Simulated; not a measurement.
# CH3BN2O: the cost of one run

Program: an electronic-structure code, driven from Python. Level of theory: CAM-B3LYP/def2-SVP. These are calculated values, not measurements.

## 1. Starting point

Bond lengths: N1–C2 1.224 Å, C2–B3 1.562 Å, B3–N4 1.558 Å, B3–O5 1.431 Å, N4–H6 1.091 Å, N4–H7 1.051 Å, O5–H8 0.968 Å. Angles: N1–C2–B3 179.2°, C2–B3–N4 115.5°, C2–B3–O5 119.9°, N4–B3–O5 124.5°, B3–N4–H6 103.1°, B3–N4–H7 103.7°, H6–N4–H7 103.7°, B3–O5–H8 103.0°.

The script holds or builds the structure itself.

## 2. The script

freq.py reads:

```python
from dataclasses import dataclass
import itertools

import dft as az
from ase.data import atomic_numbers, covalent_radii
import numpy as np


@dataclass
class Settings:
    basis_set: str = "def2-SVP"
    functional: str = "cam_b3lyp"


settings = Settings()

geometry_ang = [
    ("N", [1.8508, -1.8786, 1.1353]),
    ("C", [0.9998, -1.1093, 0.708]),
    ("B", [-0.0885, -0.1406, 0.1451]),
    ("N", [0.4216, 1.2696, -0.2778]),
    ("O", [-1.45, -0.5713, 0.0546]),
    ("H", [-0.2241, 1.9456, 0.2856]),
    ("H", [0.084, 1.3693, -1.2679]),
    ("H", [-1.5015, -0.9419, -0.8387]),
]
molecule = az.Crystal.molecule()
for symbol, xyz in geometry_ang:
    molecule = molecule.atom(symbol, xyz)

calc = (
    molecule.calculation()
    .basis(gaussian=settings.basis_set)
    .functional(settings.functional)
)
symbols = [site.symbol for site in molecule.cartesian_sites]
start = np.array([site.position_ang for site in molecule.cartesian_sites], dtype=float)
report = calc.relax(force_tolerance=0.003).run(threads=1, pin="off").report
end = np.array(report["positions_ang"])

radius = [covalent_radii[atomic_numbers[s]] for s in symbols]
span = lambda where, i, j: np.linalg.norm(where[i] - where[j])
bonded = [(i, j) for i, j in itertools.combinations(range(len(symbols)), 2) if min(span(start, i, j), span(end, i, j)) < 1.2 * (radius[i] + radius[j])]
print("pair        before    after (A)")
for i, j in bonded:
    print(f"{symbols[i]}{i}-{symbols[j]}{j}".ljust(10), f"{span(start, i, j):8.4f} {span(end, i, j):8.4f}")
for first, second in list(itertools.combinations(bonded, 2)):
    shared = set(first) & set(second)
    if shared and symbols[(j := shared.pop())] != "H":
        i, k = sorted((set(first) | set(second)) - {j})
        u, v = end[i] - end[j], end[k] - end[j]
        angle = np.degrees(np.arccos(np.clip(u @ v / np.linalg.norm(u) / np.linalg.norm(v), -1, 1)))
        print(f"final angle {symbols[i]}{i}-{symbols[j]}{j}-{symbols[k]}{k}: {angle:.2f} deg")

minimum = az.Crystal.molecule()
for symbol, place in zip(symbols, end):
    minimum = minimum.atom(symbol, place.tolist())
vibrating = (
    minimum.calculation()
    .basis(gaussian=settings.basis_set)
    .functional(settings.functional)
    .phonons(temperatures=(200, 600, 100))
)
vib = vibrating.run(threads=1, pin="off").report["vibrations"]
sums = vib["harmonic_sums"]
modes = [m["omega_inv_cm"] for m in sums["modes_at_gamma"] if m["rigid_motion"] == "no"]
for number, w in enumerate(modes, start=1):
    print(f"mode {number:2d} {w:9.1f} 1/cm {w / 8065.544 * 1000:8.2f} meV")
print("imaginary modes:", sum(w < 0 for w in modes), " zero-point energy:", round(sums["zero_point_energy_ev"], 4), "eV")
print("T (K)   F_vib (eV)   S_vib (meV/K)   C_vib (meV/K)")
for row in zip(sums["temperatures_k"], sums["vibrational_free_energy_ev"], vib["entropy_ev_per_k"], vib["heat_capacity_ev_per_k"]):
    print(f"{row[0]:6.1f} {row[1]:11.4f} {1000 * row[2]:13.4f} {1000 * row[3]:15.4f}")

heavier = vibrating.phonons(masses={"H": 2.014102}).run(threads=1, pin="off").report["vibrations"]["harmonic_sums"]
print("deuterated (1/cm):", " ".join(f"{m['omega_inv_cm']:.0f}" for m in heavier["modes_at_gamma"] if m["rigid_motion"] == "no"))
print("zero-point energy falls by", round(sums["zero_point_energy_ev"] - heavier["zero_point_energy_ev"], 4), "eV")
```

## 3. The input behind the calls

The engine receives this input (first run):

```yaml
crystal:
  periodic: [false, false, false]
  atoms:
    - { symbol: "N", position_ang: [1.8508, -1.8786, 1.1353] }
    - { symbol: C, position_ang: [0.9998, -1.1093, 0.708] }
    - { symbol: B, position_ang: [-0.0885, -0.1406, 0.1451] }
    - { symbol: "N", position_ang: [0.4216, 1.2696, -0.2778] }
    - { symbol: O, position_ang: [-1.45, -0.5713, 0.0546] }
    - { symbol: H, position_ang: [-0.2241, 1.9456, 0.2856] }
    - { symbol: H, position_ang: [0.084, 1.3693, -1.2679] }
    - { symbol: H, position_ang: [-1.5015, -0.9419, -0.8387] }
basis:
  gaussian:
    orbitals: def2-SVP
hamiltonian:
  xc: cam_b3lyp
relax:
  f_tol: 0.003
```

## 4. The run

Launch:

```console
$ python freq.py
```

Q: Estimate wall time and peak memory on 1 thread of Arm Neoverse V1, shared host.

About 5.1 min, with a peak of 0.26 GiB.
